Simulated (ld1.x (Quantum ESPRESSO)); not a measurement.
# La: an input that ld1.x accepts and what odd changes do to it

A potential is built and tested first. Its input is then changed in one place at a time, on purpose and often against sense, to learn how the program reacts.

The numbers are computed with ld1.x (Quantum ESPRESSO) 7.5 (PBE, scalar-relativistic, spin-unpolarised reference atom).

11 further runs of the same task are left out: 8 that didn't finish, 3 set aside as unsound or not needed.

### 1 Settings

The settings as typed:

```
element                 : lanthanum (La, Z = 57)
type                    : norm-conserving Troullier–Martins (Kleinman–Bylander form)
frozen core             : [Kr] 4d10
valence charge          : 11
reference configuration : 4f0 5s2 5p6 5d1 6s0 6p0 (charge +2)
partial waves           : 5p (bound): rc 2.10 bohr; 5d (bound): rc 3.20 bohr; 4f (bound, empty): rc 1.75 bohr; 5s (bound): rc 2.70 bohr
local potential         : the s channel
core correction         : a·sin(br)/r model core inside 1.55 bohr
```

### 2 The unchanged input

File La.in:

```
 &input
   title='La', zed=57., rel=1, dft='PBE', iswitch=3,
   config='[Xe] 4f0 5d1 6s0 6p0',
   nld=4, rlderiv=3.50, eminld=-6.0, emaxld=5.0, deld=0.02
 /
 &inputp
   pseudotype=2, tm=.true., lloc=0,
   nlcc=.true., rcore=1.55,
   file_pseudopw='La.UPF', file_wfcaegen='ae.wfc', file_wfcncgen='nc.wfc', file_beta='beta', file_chi='chi'
 /
4
5P  2  1   6.00   0.00  2.10  2.10  0.0
5D  3  2   1.00   0.00  3.20  3.20  0.0
4F  4  3   0.00   0.00  1.75  1.75  0.0
5S  1  0   2.00   0.00  2.70  2.70  0.0
 &test
   configts(1)='4f0 5s2 5p6 5d1 6s0 6p0'
 /
```

On the command line:

```sh
$ ld1.x < La.in > La.out
```

The output, La.out (without the banner and most projector matrices):

```text
     Program LD1 v.7.5
     --------------------------- All-electron run ----------------------------

     La
     scalar relativistic calculation

     atomic number is 57.00
     dft =PBE   lsd =0 sic =0 latt =0  beta=0.20 tr2=1.0E-14
     Exchange-correlation= PBE
                           (   1   4   3   4   0   0   0)
     mesh =1253 r(mesh) = 100.17801 a.u. xmin = -7.00 dx = 0.01250
     1 Ry =  13.60569312 eV, c = 137.03599908

     n l     nl                  e(Ry)          e(Ha)          e(eV)
     1 0     1S 1( 2.00)     -2849.2046     -1424.6023    -38765.4034
     2 0     2S 1( 2.00)      -454.3521      -227.1761     -6181.7758
     2 1     2P 1( 6.00)      -407.2988      -203.6494     -5541.5821
     3 0     3S 1( 2.00)       -97.9183       -48.9592     -1332.2465
     3 1     3P 1( 6.00)       -82.8952       -41.4476     -1127.8461
     4 0     4S 1( 2.00)       -20.5206       -10.2603      -279.1970
     4 1     4P 1( 6.00)       -15.6354        -7.8177      -212.7310
     3 2     3D 1(10.00)       -61.3180       -30.6590      -834.2734
     5 0     5S 1( 2.00)        -3.7868        -1.8934       -51.5218
     5 1     5P 1( 6.00)        -2.5664        -1.2832       -34.9174
     4 2     4D 1(10.00)        -8.5676        -4.2838      -116.5677
     4 3     4F 1( 0.00)        -1.2471        -0.6236       -16.9683
     5 2     5D 1( 1.00)        -1.0803        -0.5401       -14.6980
     6 0     6S 1( 0.00)        -0.9938        -0.4969       -13.5218
     6 1     6P 1( 0.00)        -0.7310        -0.3655        -9.9459

     final scf error:  3.5E-15 reached in  19 iterations

     Etot =  -16985.339045 Ry,   -8492.669523 Ha, -231097.310637 eV

     Ekin =   17967.394305 Ry,    8983.697152 Ha,  244458.853127 eV
     Encl =  -41054.679944 Ry,  -20527.339972 Ha, -558577.376585 eV
     Eh   =    6507.549544 Ry,    3253.774772 Ha,   88539.722074 eV
     Exc  =    -405.602949 Ry,    -202.801474 Ha,   -5518.509254 eV

     normalization and overlap integrals

     s(1S/1S) =  1.000000  <r> =   0.0251  <r2> =    0.0009  r(max) =   0.0161
     s(2S/2S) =  1.000000  <r> =   0.1074  <r2> =    0.0136  r(max) =   0.0914
     s(2P/2P) =  1.000000  <r> =   0.0942  <r2> =    0.0108  r(max) =   0.0729
     s(3S/3S) =  1.000000  <r> =   0.2852  <r2> =    0.0929  r(max) =   0.2610
     s(3P/3P) =  1.000000  <r> =   0.2832  <r2> =    0.0930  r(max) =   0.2546
     s(4S/4S) =  1.000000  <r> =   0.6541  <r2> =    0.4826  r(max) =   0.6108
     s(4P/4P) =  1.000000  <r> =   0.6930  <r2> =    0.5458  r(max) =   0.6341
     s(3D/3D) =  1.000000  <r> =   0.2600  <r2> =    0.0797  r(max) =   0.2111
     s(5S/5S) =  1.000000  <r> =   1.5537  <r2> =    2.7079  r(max) =   1.4112
     s(5P/5P) =  1.000000  <r> =   1.7885  <r2> =    3.6111  r(max) =   1.5792
     s(4D/4D) =  1.000000  <r> =   0.7673  <r2> =    0.6827  r(max) =   0.6750
     s(4F/4F) =  1.000000  <r> =   1.1527  <r2> =    1.7410  r(max) =   0.7460
     s(5D/5D) =  1.000000  <r> =   2.5884  <r2> =    7.7327  r(max) =   2.1318
     s(6S/6S) =  1.000000  <r> =   3.7586  <r2> =   15.7401  r(max) =   3.4279
     s(6P/6P) =  1.000000  <r> =   4.4962  <r2> =   22.5262  r(max) =   4.1348

     ------------------------ End of All-electron run ------------------------

     --------------------- Generating NC pseudopotential ---------------------

      Generating local pot.: lloc=0, matching radius rcloc =   2.7000

      Computing core charge for nlcc:

       r > 1.56 : true rho core
       r < 1.56 : rho core = a sin(br)/r    a=   1.73  b=   1.81

      Integrated core pseudo-charge :   1.74

      Wfc   5P  rcut= 2.079  Using Troullier-Martins method

      Wfc   5D  rcut= 3.180  Using Troullier-Martins method

      Wfc   4F  rcut= 1.745  Using Troullier-Martins method

     ------------------- End of pseudopotential generation -------------------

     [... the all-electron block is printed once more ...]


     Computing logarithmic derivative in   3.49285
     Computing logarithmic derivative in   3.49285
     Computing the partial wave expansion
       no projector for channel:   0
     R is outside the sphere for l=    1 j= 0.00
     R is outside the sphere for l=    2 j= 0.00
     R is outside the sphere for l=    3 j= 0.00

     ---------------------- Testing the pseudopotential ----------------------

     La
     scalar relativistic calculation

     atomic number is 57.00   valence charge is 11.00
     dft =PBE   lsd =0 sic =0 latt =0  beta=0.20 tr2=1.0E-14
     mesh =1253 r(mesh) = 100.17801 xmin = -7.00 dx = 0.01250

     n l     nl             e AE (Ry)        e PS (Ry)    De AE-PS (Ry)
     4 3     4F   1( 0.00)       -1.24715       -1.24715       -0.00000
     1 0     5S   1( 2.00)       -3.78679       -3.78679       -0.00000
     2 1     5P   1( 6.00)       -2.56638       -2.56639        0.00001
     3 2     5D   1( 1.00)       -1.08028       -1.08028        0.00000
     2 0     6S   1( 0.00)       -0.99383       -1.17181        0.17797  !
     3 1     6P   1( 0.00)       -0.73101       -0.72055       -0.01046  !

     eps = 2.7E-16  iter = 14

     Etot =  -16985.339045 Ry,   -8492.669523 Ha, -231097.310637 eV
     Etotps =   -63.880802 Ry,     -31.940401 Ha,    -869.142588 eV

     Ekin =      14.284561 Ry,       7.142280 Ha,     194.351347 eV
     Encl =    -108.830116 Ry,     -54.415058 Ha,   -1480.709164 eV
     Ehrt =      40.208474 Ry,      20.104237 Ha,     547.064156 eV
     Ecxc =      -9.987504 Ry,      -4.993752 Ha,    -135.886913 eV
     (Ecc =      -1.452402 Ry,      -0.726201 Ha,     -19.760935 eV)
     Epseu=       0.443784 Ry,       0.221892 Ha,       6.037985 eV

     ---------------------- End of pseudopotential test ----------------------
```

Wall time 5.6 s (1 thread, shared host). (Generation and the later configuration tests together.)

All-electron and pseudo partial waves u(r) = r·R(r), from the program's wave files:

```csv
r (bohr),5s AE,5s PS,5p AE,5p PS
0.160,0.2260,0.1333,0.2317,0.0144
0.320,0.0136,0.2643,0.0184,0.0575
0.480,-0.4970,0.3903,-0.4171,0.1292
0.640,-0.3626,0.5089,-0.3794,0.2285
0.800,0.0804,0.6168,-0.0640,0.3524
0.960,0.5040,0.7098,0.2910,0.4929
1.120,0.7874,0.7825,0.5738,0.6351
1.280,0.9263,0.8290,0.7575,0.7575
1.440,0.9539,0.8436,0.8509,0.8390
1.600,0.9086,0.8238,0.8742,0.8677
1.760,0.8220,0.7714,0.8483,0.8469
1.920,0.7174,0.6937,0.7917,0.7917
2.080,0.6097,0.6015,0.7184,0.7184
2.240,0.5080,0.5061,0.6382,0.6382
2.400,0.4168,0.4166,0.5578,0.5578
2.560,0.3378,0.3378,0.4813,0.4813
2.720,0.2711,0.2711,0.4111,0.4111
2.880,0.2158,0.2158,0.3483,0.3483
3.040,0.1707,0.1707,0.2931,0.2931
3.200,0.1343,0.1343,0.2453,0.2453
3.360,0.1052,0.1052,0.2042,0.2042
3.520,0.0820,0.0820,0.1693,0.1693
3.680,0.0637,0.0637,0.1399,0.1399
3.840,0.0494,0.0494,0.1152,0.1152
4.000,0.0381,0.0381,0.0946,0.0946
4.160,0.0294,0.0294,0.0774,0.0774
```

### 3 Testing the new file in other configurations

File La.test.in:

```
 &input
   title='La', zed=57., rel=1, dft='PBE', iswitch=2,
   config='[Xe] 4f0 5d1 6s0 6p0'
 /
 &test
   file_pseudo='La.UPF', nconf=8,
   configts(1)='4f0 5s2 5p6 5d1 6s0 6p0',
   configts(2)='4f0 5s2 5p6 5d1 6s2 6p0',
   configts(3)='4f0 5s2 5p6 5d1 6s1 6p0',
   configts(4)='4f0 5s2 5p6 5d0 6s0 6p0',
   configts(5)='4f0 5s2 5p6 5d2 6s1 6p0',
   configts(6)='4f0 5s2 5p6 5d1 6s1 6p1',
   configts(7)='4f0 5s2 5p6 5d2 6s0 6p0',
   configts(8)='4f0 5s1 5p6 5d1 6s2 6p0'
 /
```

On the command line:

```sh
$ ld1.x < La.test.in > La.test.out
```

La.test.out, the pseudopotential blocks, each with the warnings that came before it:

```text
     ---------------------- Testing the pseudopotential ----------------------

     La
     scalar relativistic calculation

     atomic number is 57.00   valence charge is 11.00
     dft =PBE   lsd =0 sic =0 latt =0  beta=0.20 tr2=1.0E-14
     mesh =1253 r(mesh) = 100.17801 xmin = -7.00 dx = 0.01250

     n l     nl             e AE (Ry)        e PS (Ry)    De AE-PS (Ry)
     4 3     4F   1( 0.00)       -1.24715       -1.24715       -0.00000
     1 0     5S   1( 2.00)       -3.78679       -3.78679       -0.00000
     2 1     5P   1( 6.00)       -2.56638       -2.56639        0.00001
     3 2     5D   1( 1.00)       -1.08028       -1.08028        0.00000
     2 0     6S   1( 0.00)       -0.99383       -1.17181        0.17797  !
     3 1     6P   1( 0.00)       -0.73101       -0.72055       -0.01046  !

     eps = 2.7E-16  iter = 14

     Etot =  -16985.339045 Ry,   -8492.669523 Ha, -231097.310637 eV
     Etotps =   -63.880802 Ry,     -31.940401 Ha,    -869.142588 eV

     Ekin =      14.284561 Ry,       7.142280 Ha,     194.351347 eV
     Encl =    -108.830116 Ry,     -54.415058 Ha,   -1480.709164 eV
     Ehrt =      40.208474 Ry,      20.104237 Ha,     547.064156 eV
     Ecxc =      -9.987504 Ry,      -4.993752 Ha,    -135.886913 eV
     (Ecc =      -1.452402 Ry,      -0.726201 Ha,     -19.760935 eV)
     Epseu=       0.443784 Ry,       0.221892 Ha,       6.037985 eV

     ---------------------- End of pseudopotential test ----------------------

     Warning: n=1, l=0 expected 0 nodes, found 1
     Warning: n=2, l=1 expected 0 nodes, found 1
     Warning: n=3, l=2 expected 0 nodes, found 1
     ---------------------- Testing the pseudopotential ----------------------

     La
     scalar relativistic calculation

     atomic number is 57.00   valence charge is 11.00
     dft =PBE   lsd =0 sic =0 latt =0  beta=0.20 tr2=1.0E-14
     mesh =1253 r(mesh) = 100.17801 xmin = -7.00 dx = 0.01250

     n l     nl             e AE (Ry)        e PS (Ry)    De AE-PS (Ry)
     4 3     4F   1( 0.00)       -0.31936       -0.14906       -0.17031  !
     1 0     5S   1( 2.00)       -2.86085       -2.71047       -0.15037  !
     2 1     5P   1( 6.00)       -1.64638       -1.52124       -0.12513  !
     3 2     5D   1( 1.00)       -0.22713       -0.15063       -0.07650  !
     2 0     6S   1( 2.00)       -0.27043       -0.30813        0.03771  !
     3 1     6P   1( 0.00)       -0.09935       -0.06435       -0.03501  !

     eps = 5.5E-15  iter = 29

     Etot =  -16986.577802 Ry,   -8493.288901 Ha, -231114.164785 eV
     Etotps =   -65.311387 Ry,     -32.655693 Ha,    -888.606684 eV
     dEtot_ae =      -1.238757 Ry
     dEtot_ps =      -1.430585 Ry,   Delta E=       0.191828 Ry

     Ekin =      14.847570 Ry,       7.423785 Ha,     202.011475 eV
     Encl =    -120.420417 Ry,     -60.210209 Ha,   -1638.403242 eV
     Ehrt =      50.576298 Ry,      25.288149 Ha,     688.125592 eV
     Ecxc =     -10.712340 Ry,      -5.356170 Ha,    -145.748804 eV
     (Ecc =      -1.452402 Ry,      -0.726201 Ha,     -19.760935 eV)
     Epseu=       0.397502 Ry,       0.198751 Ha,       5.408295 eV

     ---------------------- End of pseudopotential test ----------------------

     Warning: n=4, l=3 expected 0 nodes, found 1
     ---------------------- Testing the pseudopotential ----------------------

     La
     scalar relativistic calculation

     atomic number is 57.00   valence charge is 11.00
     dft =PBE   lsd =0 sic =0 latt =0  beta=0.20 tr2=1.0E-14
     mesh =1253 r(mesh) = 100.17801 xmin = -7.00 dx = 0.01250

     n l     nl             e AE (Ry)        e PS (Ry)    De AE-PS (Ry)
     4 3     4F   1( 0.00)       -0.74720       -0.63939       -0.10781  !
     1 0     5S   1( 2.00)       -3.28849       -3.19445       -0.09405  !
     2 1     5P   1( 6.00)       -2.07272       -1.99507       -0.07765  !
     3 2     5D   1( 1.00)       -0.62537       -0.57455       -0.05082  !
     2 0     6S   1( 1.00)       -0.61322       -0.70303        0.08981  !
     3 1     6P   1( 0.00)       -0.39689       -0.36324       -0.03365  !

     eps = 7.0E-15  iter = 20

     Etot =  -16986.139335 Ry,   -8493.069668 Ha, -231108.199142 eV
     Etotps =   -64.811914 Ry,     -32.405957 Ha,    -881.811009 eV
     dEtot_ae =      -0.800290 Ry
     dEtot_ps =      -0.931112 Ry,   Delta E=       0.130821 Ry

     Ekin =      14.703724 Ry,       7.351862 Ha,     200.054358 eV
     Encl =    -115.214311 Ry,     -57.607155 Ha,   -1567.570558 eV
     Ehrt =      45.660978 Ry,      22.830489 Ha,     621.249260 eV
     Ecxc =     -10.387206 Ry,      -5.193603 Ha,    -141.325131 eV
     (Ecc =      -1.452402 Ry,      -0.726201 Ha,     -19.760935 eV)
     Epseu=       0.424900 Ry,       0.212450 Ha,       5.781062 eV

     ---------------------- End of pseudopotential test ----------------------

     ---------------------- Testing the pseudopotential ----------------------

     La
     scalar relativistic calculation

     atomic number is 57.00   valence charge is 11.00
     dft =PBE   lsd =0 sic =0 latt =0  beta=0.20 tr2=1.0E-14
     mesh =1253 r(mesh) = 100.17801 xmin = -7.00 dx = 0.01250

     n l     nl             e AE (Ry)        e PS (Ry)    De AE-PS (Ry)
     4 3     4F   1( 0.00)       -2.00708       -1.99961       -0.00747  !
     1 0     5S   1( 2.00)       -4.53228       -4.53082       -0.00146
     2 1     5P   1( 6.00)       -3.28855       -3.28866        0.00011
     3 2     5D   1( 0.00)       -1.71652       -1.71766        0.00114
     2 0     6S   1( 0.00)       -1.49344       -1.74810        0.25466  !
     3 1     6P   1( 0.00)       -1.16590       -1.14759       -0.01830  !

     eps = 8.3E-15  iter = 10

     Etot =  -16983.946252 Ry,   -8491.973126 Ha, -231078.360721 eV
     Etotps =   -62.487519 Ry,     -31.243760 Ha,    -850.186013 eV
     dEtot_ae =       1.392793 Ry
     dEtot_ps =       1.393283 Ry,   Delta E=      -0.000489 Ry

     Ekin =      12.931824 Ry,       6.465912 Ha,     175.946425 eV
     Encl =    -100.164453 Ry,     -50.082226 Ha,   -1362.806806 eV
     Ehrt =      33.883021 Ry,      16.941511 Ha,     461.001989 eV
     Ecxc =      -9.363062 Ry,      -4.681531 Ha,    -127.390943 eV
     (Ecc =      -1.452402 Ry,      -0.726201 Ha,     -19.760935 eV)
     Epseu=       0.225150 Ry,       0.112575 Ha,       3.063323 eV

     ---------------------- End of pseudopotential test ----------------------

     ---------------------- Testing the pseudopotential ----------------------

     La
     scalar relativistic calculation

     atomic number is 57.00   valence charge is 11.00
     dft =PBE   lsd =0 sic =0 latt =0  beta=0.20 tr2=1.0E-14
     mesh =1253 r(mesh) = 100.17801 xmin = -7.00 dx = 0.01250

     n l     nl             e AE (Ry)        e PS (Ry)    De AE-PS (Ry)
     4 3     4F   1( 0.00)       -0.20141       -0.12728       -0.07412  !
     1 0     5S   1( 2.00)       -2.74362       -2.67699       -0.06664  !
     2 1     5P   1( 6.00)       -1.53837       -1.48205       -0.05632  !
     3 2     5D   1( 2.00)       -0.15758       -0.12356       -0.03401  !
     2 0     6S   1( 1.00)       -0.22984       -0.29068        0.06084  !
     3 1     6P   1( 0.00)       -0.07715       -0.06019       -0.01697  !

     eps = 5.2E-15  iter = 30

     Etot =  -16986.519486 Ry,   -8493.259743 Ha, -231113.371351 eV
     Etotps =   -65.148863 Ry,     -32.574431 Ha,    -886.395433 eV
     dEtot_ae =      -1.180441 Ry
     dEtot_ps =      -1.268061 Ry,   Delta E=       0.087620 Ry

     Ekin =      15.250629 Ry,       7.625315 Ha,     207.495380 eV
     Encl =    -121.123415 Ry,     -60.561708 Ha,   -1647.968017 eV
     Ehrt =      50.978543 Ry,      25.489271 Ha,     693.598406 eV
     Ecxc =     -10.779121 Ry,      -5.389561 Ha,    -146.657416 eV
     (Ecc =      -1.452402 Ry,      -0.726201 Ha,     -19.760935 eV)
     Epseu=       0.524502 Ry,       0.262251 Ha,       7.136214 eV

     ---------------------- End of pseudopotential test ----------------------

     ---------------------- Testing the pseudopotential ----------------------

     La
     scalar relativistic calculation

     atomic number is 57.00   valence charge is 11.00
     dft =PBE   lsd =0 sic =0 latt =0  beta=0.20 tr2=1.0E-14
     mesh =1253 r(mesh) = 100.17801 xmin = -7.00 dx = 0.01250

     n l     nl             e AE (Ry)        e PS (Ry)    De AE-PS (Ry)
     4 3     4F   1( 0.00)       -0.40037       -0.31346       -0.08691  !
     1 0     5S   1( 2.00)       -2.94238       -2.86702       -0.07536  !
     2 1     5P   1( 6.00)       -1.72656       -1.66622       -0.06035  !
     3 2     5D   1( 1.00)       -0.29108       -0.25610       -0.03498  !
     2 0     6S   1( 1.00)       -0.31471       -0.39832        0.08361  !
     3 1     6P   1( 1.00)       -0.13640       -0.12020       -0.01620  !

     eps = 7.8E-15  iter = 27

     Etot =  -16986.403075 Ry,   -8493.201538 Ha, -231111.787503 eV
     Etotps =   -65.050840 Ry,     -32.525420 Ha,    -885.061760 eV
     dEtot_ae =      -1.064030 Ry
     dEtot_ps =      -1.170038 Ry,   Delta E=       0.106008 Ry

     Ekin =      14.817091 Ry,       7.408545 Ha,     201.596791 eV
     Encl =    -118.805162 Ry,     -59.402581 Ha,   -1616.426576 eV
     Ehrt =      49.083113 Ry,      24.541556 Ha,     667.809770 eV
     Ecxc =     -10.558926 Ry,      -5.279463 Ha,    -143.661512 eV
     (Ecc =      -1.452402 Ry,      -0.726201 Ha,     -19.760935 eV)
     Epseu=       0.413045 Ry,       0.206523 Ha,       5.619767 eV

     ---------------------- End of pseudopotential test ----------------------

     ---------------------- Testing the pseudopotential ----------------------

     La
     scalar relativistic calculation

     atomic number is 57.00   valence charge is 11.00
     dft =PBE   lsd =0 sic =0 latt =0  beta=0.20 tr2=1.0E-14
     mesh =1253 r(mesh) = 100.17801 xmin = -7.00 dx = 0.01250

     n l     nl             e AE (Ry)        e PS (Ry)    De AE-PS (Ry)
     4 3     4F   1( 0.00)       -0.59582       -0.60026        0.00444
     1 0     5S   1( 2.00)       -3.13920       -3.14109        0.00189
     2 1     5P   1( 6.00)       -1.93454       -1.93481        0.00027
     3 2     5D   1( 2.00)       -0.52696       -0.52677       -0.00018
     2 0     6S   1( 0.00)       -0.54903       -0.67022        0.12120  !
     3 1     6P   1( 0.00)       -0.34886       -0.34386       -0.00500  !

     eps = 4.5E-15  iter = 21

     Etot =  -16986.134315 Ry,   -8493.067157 Ha, -231108.130830 eV
     Etotps =   -64.675857 Ry,     -32.337929 Ha,    -879.959864 eV
     dEtot_ae =      -0.795270 Ry
     dEtot_ps =      -0.795055 Ry,   Delta E=      -0.000214 Ry

     Ekin =      15.192721 Ry,       7.596360 Ha,     206.707499 eV
     Encl =    -116.224688 Ry,     -58.112344 Ha,   -1581.317445 eV
     Ehrt =      46.269723 Ry,      23.134861 Ha,     629.531647 eV
     Ecxc =     -10.499742 Ry,      -5.249871 Ha,    -142.856261 eV
     (Ecc =      -1.452402 Ry,      -0.726201 Ha,     -19.760935 eV)
     Epseu=       0.586129 Ry,       0.293065 Ha,       7.974696 eV

     ---------------------- End of pseudopotential test ----------------------

     ---------------------- Testing the pseudopotential ----------------------

     La
     scalar relativistic calculation

     atomic number is 57.00   valence charge is 11.00
     dft =PBE   lsd =0 sic =0 latt =0  beta=0.20 tr2=1.0E-14
     mesh =1253 r(mesh) = 100.17801 xmin = -7.00 dx = 0.01250

     n l     nl             e AE (Ry)        e PS (Ry)    De AE-PS (Ry)
     4 3     4F   1( 0.00)       -1.15649       -0.92344       -0.23305  !
     1 0     5S   1( 1.00)       -3.63145       -3.44158       -0.18987  !
     2 1     5P   1( 6.00)       -2.37461       -2.20250       -0.17211  !
     3 2     5D   1( 1.00)       -0.81905       -0.69893       -0.12012  !
     2 0     6S   1( 2.00)       -0.71250       -0.80709        0.09459  !
     3 1     6P   1( 0.00)       -0.46203       -0.39568       -0.06635  !

     eps = 1.7E-15  iter = 21

     Etot =  -16983.342665 Ry,   -8491.671332 Ha, -231070.148498 eV
     Etotps =   -62.247182 Ry,     -31.123591 Ha,    -846.916056 eV
     dEtot_ae =       1.996380 Ry
     dEtot_ps =       1.633620 Ry,   Delta E=       0.362760 Ry

     Ekin =      15.696216 Ry,       7.848108 Ha,     213.557904 eV
     Encl =    -112.057537 Ry,     -56.028768 Ha,   -1524.620458 eV
     Ehrt =      43.675074 Ry,      21.837537 Ha,     594.229655 eV
     Ecxc =      -9.984941 Ry,      -4.992471 Ha,    -135.852044 eV
     (Ecc =      -1.452402 Ry,      -0.726201 Ha,     -19.760935 eV)
     Epseu=       0.424005 Ry,       0.212003 Ha,       5.768888 eV

     ---------------------- End of pseudopotential test ----------------------
```

Excitation and ionisation energies from 4f0 5s2 5p6 5d1 6s0 6p0, with the error of the potential. A star marks tests that logged a warning. The frozen-core shift comes from a second all-electron run, not shown, with the core orbitals held at their reference shape; it is that run's ΔE less the relaxed one.

| valence configuration | charge | ΔE all-electron (eV) | error AE − PS (meV) | frozen-core shift (meV) |
| --- | --- | --- | --- | --- |
| 4f0 5s2 5p6 5d1 6s2 6p0 * | 0 | -16.854 | +2610 | -1.9 |
| 4f0 5s2 5p6 5d1 6s1 6p0 * | +1 | -10.889 | +1780 | -1.2 |
| 4f0 5s2 5p6 5d0 6s0 6p0 | +3 | 18.950 | -6.7 | +0.1 |
| 4f0 5s2 5p6 5d2 6s1 6p0 | 0 | -16.061 | +1192 | +0.5 |
| 4f0 5s2 5p6 5d1 6s1 6p1 | 0 | -14.477 | +1442 | -1.9 |
| 4f0 5s2 5p6 5d2 6s0 6p0 | +1 | -10.820 | -2.9 | +1.6 |
| 4f0 5s1 5p6 5d1 6s2 6p0 | +1 | 27.162 | +4936 | +25 |

[end of part 1 of 2]
